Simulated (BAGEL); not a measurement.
# HF/3-21G (density fitting with qzvpp-jkfit) run of GeHF3 (SMILES [F][GeH]([F])[F])

What is the vertical electron affinity of GeHF3 at HF/3-21G (density fitting with qzvpp-jkfit)? 

The results are computed with BAGEL 1.2.2.

3 further runs of the same task are left out: 1 that didn't finish, 2 set aside as unsound or not needed.

## 1. The system as given

GeHF3 has 5 atoms, charge 0, and is taken as a singlet. SMILES: `[F][GeH]([F])[F]`. The shape is that of a PBE0-D4/def2-TZVP optimisation.

Bond lengths: F1–Ge2 1.707 Å, Ge2–F3 1.707 Å, Ge2–F4 1.707 Å, Ge2–H5 1.516 Å. Angles: F1–Ge2–F3 106.4°, F1–Ge2–F4 106.4°, F3–Ge2–F4 106.4°, F1–Ge2–H5 112.4°, F3–Ge2–H5 112.4°, F4–Ge2–H5 112.4°.

## 2. The energy at HF/3-21G (density fitting with qzvpp-jkfit)

Contents of input.json:

```json
{ "bagel": [

{
  "title": "molecule",
  "basis": "3-21g",
  "df_basis": "qzvpp-jkfit",
  "angstrom": true,
  "geometry": [
    { "atom": "F", "xyz": [   -0.249800,   -0.734100,    1.483000 ] },
    { "atom": "Ge", "xyz": [    0.095600,   -0.008700,   -0.023300 ] },
    { "atom": "F", "xyz": [   -0.673100,    1.515700,   -0.011300 ] },
    { "atom": "F", "xyz": [   -0.708100,   -0.944000,   -1.204000 ] },
    { "atom": "H", "xyz": [    1.585200,    0.097300,   -0.285700 ] }
  ]
},
{ "title": "hf" },
{ "title": "print", "file": "orbitals.molden", "orbitals": true }

]}
```

Started as:

```bash
$ BAGEL_NUM_THREADS=1 BAGEL input.json > input.out
```

Standard output:

```text
* using 1 threads per process

  ===============================================================
  ===============================================================

  *** Geometry ***

  { "atom" : "F", "xyz" : [     -0.472054,     -1.387248,      2.802464 ] },
  { "atom" : "Ge", "xyz" : [      0.180658,     -0.016441,     -0.044031 ] },
  { "atom" : "F", "xyz" : [     -1.271975,      2.864258,     -0.021354 ] },
  { "atom" : "F", "xyz" : [     -1.338115,     -1.783901,     -2.275230 ] },
  { "atom" : "H", "xyz" : [      2.995594,      0.183870,     -0.539895 ] },

  Number of auxiliary basis functions:      515

  Since a DF basis is specified, we compute 2- and 3-index integrals:
    o Being stored without compression. Storage requirement is 0.011 GB

  Number of basis functions:       51
  Number of electrons      :       60

    * METHOD: MOLECULE                             0.28

  *** RHF ***

  === Nuclear Repulsion ===
   331.3393716094

      * DIIS with orbital gradients will be used.

  === RHF iteration (3-21g) ===
      0      -2362.55147090          0.03270400           0.08
      1      -2362.71863300          0.01911794           0.07
      2      -2362.78372082          0.00108757           0.07
      3      -2362.78440098          0.00023319           0.07
      4      -2362.78443681          0.00003815           0.07
      5      -2362.78443778          0.00000571           0.07
      6      -2362.78443780          0.00000087           0.07
      7      -2362.78443780          0.00000035           0.07
      8      -2362.78443780          0.00000011           0.07
      9      -2362.78443780          0.00000003           0.07
     10      -2362.78443780          0.00000001           0.07
     11      -2362.78443780          0.00000000           0.07
    * SCF iteration converged.

    * Permanent dipole moment:
           (   -1.114037,    -0.079072,     0.195975) a.u.

    * METHOD: HF                                   1.03

    * METHOD: PRINT                                0.01

  ===============================================================
```

It took 1.6 s on 1 thread of Intel Xeon 6975P-C (Granite Rapids), shared host; peak memory 0.099 GiB.

## 3. The doublet anion at the same level

Contents of job.json:

```json
{ "bagel" : [

{
  "title" : "molecule",
  "basis" : "3-21g",
  "df_basis" : "qzvpp-jkfit",
  "angstrom" : true,
  "geometry" : [
    { "atom" : "F", "xyz" : [      -0.249800,      -0.734100,       1.483000 ] },
    { "atom" : "Ge", "xyz" : [       0.095600,      -0.008700,      -0.023300 ] },
    { "atom" : "F", "xyz" : [      -0.673100,       1.515700,      -0.011300 ] },
    { "atom" : "F", "xyz" : [      -0.708100,      -0.944000,      -1.204000 ] },
    { "atom" : "H", "xyz" : [       1.585200,       0.097300,      -0.285700 ] }
  ]
},

{
  "title" : "uhf",
  "charge" : -1,
  "nopen" : 1
},

{
  "title" : "print",
  "file" : "orbitals.molden",
  "orbitals" : true
}

]}
```

Started as:

```bash
$ BAGEL_NUM_THREADS=1 BAGEL job.json > job.out
```

Standard output:

```text
* using 1 threads per process

  ===============================================================
  ===============================================================

  *** Geometry ***

  { "atom" : "F", "xyz" : [     -0.472054,     -1.387248,      2.802464 ] },
  { "atom" : "Ge", "xyz" : [      0.180658,     -0.016441,     -0.044031 ] },
  { "atom" : "F", "xyz" : [     -1.271975,      2.864258,     -0.021354 ] },
  { "atom" : "F", "xyz" : [     -1.338115,     -1.783901,     -2.275230 ] },
  { "atom" : "H", "xyz" : [      2.995594,      0.183870,     -0.539895 ] },

  Number of auxiliary basis functions:      515

  Since a DF basis is specified, we compute 2- and 3-index integrals:
    o Being stored without compression. Storage requirement is 0.011 GB

  Number of basis functions:       51
  Number of electrons      :       60

    * METHOD: MOLECULE                             0.28

  *** Open-shell HF ***

  === Nuclear Repulsion ===
   331.3393716094

      * DIIS with orbital gradients will be used.

  === UHF iteration (3-21g) ===
      0      -2362.40424454          0.06576364           0.14
      1      -2362.57517604          0.03864966           0.14
      2      -2362.62446813          0.02110768           0.14
      3      -2362.64558680          0.00042665           0.13
      4      -2362.64573856          0.00019645           0.14
      5      -2362.64578563          0.00008816           0.13
      6      -2362.64579991          0.00003505           0.11
      7      -2362.64580274          0.00001052           0.07
      8      -2362.64580302          0.00000225           0.07
      9      -2362.64580303          0.00000071           0.07
     10      -2362.64580303          0.00000033           0.08
     11      -2362.64580303          0.00000021           0.09
     12      -2362.64580303          0.00000014           0.14
     13      -2362.64580303          0.00000012           0.13
     14      -2362.64580303          0.00000010           0.12
     15      -2362.64580303          0.00000007           0.12
     16      -2362.64580303          0.00000004           0.12
     17      -2362.64580303          0.00000002           0.14
     18      -2362.64580303          0.00000001           0.14
    * SCF iteration converged.

    * S^2 (UHF) is 0.7599

    * Permanent dipole moment:
           (   -0.515225,    -0.036985,     0.091024) a.u.

    * METHOD: UHF                                  2.42

    * METHOD: PRINT                                0.01

  ===============================================================
```

Wall time 3 s (1 thread of Intel Xeon 6975P-C (Granite Rapids), shared host); peak memory 0.1 GiB.

## 4. Outcome

Level: HF/3-21G (density fitting with qzvpp-jkfit).

| quantity | value |
| --- | --- |
| singlet GeHF3: total energy | -2362.78444 Eh |
| singlet GeHF3: dipole moment | 2.88 D |
| singlet GeHF3: HOMO energy | -15.15 eV |
| singlet GeHF3: LUMO energy | 4.16 eV |
| singlet GeHF3: HOMO–LUMO gap | 19.32 eV |
| doublet anion: total energy | -2362.64580 Eh |
| doublet anion: ⟨S²⟩ | 0.760 |
| vertical electron affinity (to the doublet anion) | -3.772 eV |

**Reading.** The anion lies 3.77 eV (87 kcal/mol) above the neutral: the electron isn't bound at this level, and such a value depends on the basis. Without diffuse functions anions come out too high. Hartree–Fock misses the correlation that binds many anions.
